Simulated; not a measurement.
H4N2Sn, SMILES [NH2][Sn][NH2], vertical spin-state energies

Program: the DFT code, driven from Python.

The script reads `h4n2sn.xyz`:
```text
7

N    -1.29890   -0.28180   -0.99620
Sn    0.37170    0.88960   -0.97290
N     1.40160    0.46590    0.72870
H    -0.97740   -1.22540   -0.94210
H    -1.86590   -0.02370   -0.14740
H     1.60980   -0.54930    0.73510
H     0.82030    0.65670    1.54910
```

Interactive session:
```pycon
>>> import dft as az
>>> mol = az.Crystal.molecule_from_extxyz('h4n2sn.xyz')
>>> job = (
...     mol.calculation()
...     .basis(gaussian='def2-SVP')
...     .functional('r2scan0')
... )
>>> found = {}
>>> for unpaired in [0, 2, 4]:
...     r = job.spin('collinear', total=unpaired).run().report
...     s = unpaired / 2
...     found[unpaired] = r['free_energy_ev']
...     print(f'2S+1 = {unpaired + 1}: E = {found[unpaired]:.5f} eV, <S^2> = {abs(r["mean_field"]["state"]["spin_squared"]):.3f} (pure state {s * (s + 1):.2f})')
...
2S+1 = 1: E = -8872.65885 eV, <S^2> = 0.000 (pure state 0.00)
2S+1 = 3: E = -8871.13022 eV, <S^2> = 2.004 (pure state 2.00)
2S+1 = 5: E = -8866.12156 eV, <S^2> = 6.017 (pure state 6.00)
>>> lowest = min(found, key=found.get)
>>> for unpaired, e in found.items():
...     print(f'multiplicity {unpaired + 1}: {23.060548 * (e - found[lowest]):.1f} kcal/mol above the lowest')
...
multiplicity 1: 0.0 kcal/mol above the lowest
multiplicity 3: 35.3 kcal/mol above the lowest
multiplicity 5: 150.8 kcal/mol above the lowest
```

In order: multiplicity 1 (+0.00 eV), multiplicity 3 (+1.53 eV) and multiplicity 5 (+6.54 eV), all at the one geometry.

Notes:
- Total energies depend on the basis set; only differences at equal settings carry meaning.
- The geometry is a force-field or estimated start, not a minimum of this method, and the basis set is short of its limit. All parts are taken at fixed geometry, without zero-point energy.
- def2 sets replace the cores of elements past krypton by effective core potentials.
- Spin-orbit coupling, which mixes and shifts the spin states of heavy atoms, is left out.
- It ran for 36 s on 1 thread of Arm Neoverse V2, with other jobs on the host, peak memory 0.29 GiB.
